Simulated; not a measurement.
H3SSn, SMILES [SH][SnH2], a relaxed scan of one distance

Run with an electronic-structure code, Python API.

The script, `relaxed_scan.py`:
```python
'''Relaxed scan of one distance in H3SSn.'''

import dft
import numpy as np

mol = (
    dft.Crystal.molecule()
    .atom('S', (1.0378, -0.8553, 1.128))
    .atom('Sn', (-0.0511, 0.3995, -0.6984))
    .atom('H', (0.3205, -2.0081, 0.7315))
    .atom('H', (-1.7144, 0.3189, -0.5438))
    .atom('H', (0.457, 2.0714, -0.6587))
)

job = (
    mol.calculation()
    .basis(gaussian='def2-SVP')
    .functional('pbe0')
    .spin('collinear', total=1)
)
symbols = [site.symbol for site in mol.cartesian_sites]
pairs = [(0, 1), (0, 2), (1, 3), (1, 4)]
print('held (A)   E (eV)        ', '  '.join(f'{symbols[i]}{i}-{symbols[j]}{j}' for i, j in pairs))
for length in [2.27, 2.47, 2.67, 2.96, 3.33]:
    report = job.relax(constraints=[dft.DistanceConstraint((0, 1), at=length)], force_tolerance=0.02, max_steps=60).run(threads=1).report
    xyz = np.array(report['positions_ang'])
    print(f'{length:6.2f} {report["free_energy_ev"]:14.5f}  ', '  '.join(f'{np.linalg.norm(xyz[i] - xyz[j]):.3f}' for i, j in pairs))
```

`python relaxed_scan.py` gives:
```text
held (A)   E (eV)         S0-Sn1  S0-H2  Sn1-H3  Sn1-H4
DeckWarning: relax.constraints: the input's atoms, or those drawn, lie off the distances that are held; a relaxation that starts there is brought onto them ahead of its first SCF, by positions alone, an atom by 9.95e-2 Å at the most. With the symmetry detection on, the symmetry is detected on the input's atoms as so brought (as typed, where only the drawn atoms reach the distances), and notices that speak of the structure as typed mean those atoms
  2.27   -16707.73463   2.270  1.351  1.737  1.729
  2.47   -16707.92933   2.470  1.352  1.737  1.730
  2.67   -16707.71049   2.670  1.352  1.738  1.733
  2.96   -16707.13049   2.960  1.353  1.742  1.739
  3.33   -16706.43161   3.330  1.354  1.758  1.756
```
(Warnings from the package without file and line, repeats left out.)

Reading the output:
- Total energies depend on the basis set; only differences at equal settings carry meaning.
- The energies are electronic: no zero-point or thermal terms, and the basis set is short of its limit.
- def2 sets replace the cores of elements past krypton by effective core potentials.
- The species is open-shell (spin multiplicity 2).
- It ran for 2.1 min on 1 thread of Arm Neoverse V1 (shared host), peak memory 0.23 GiB.
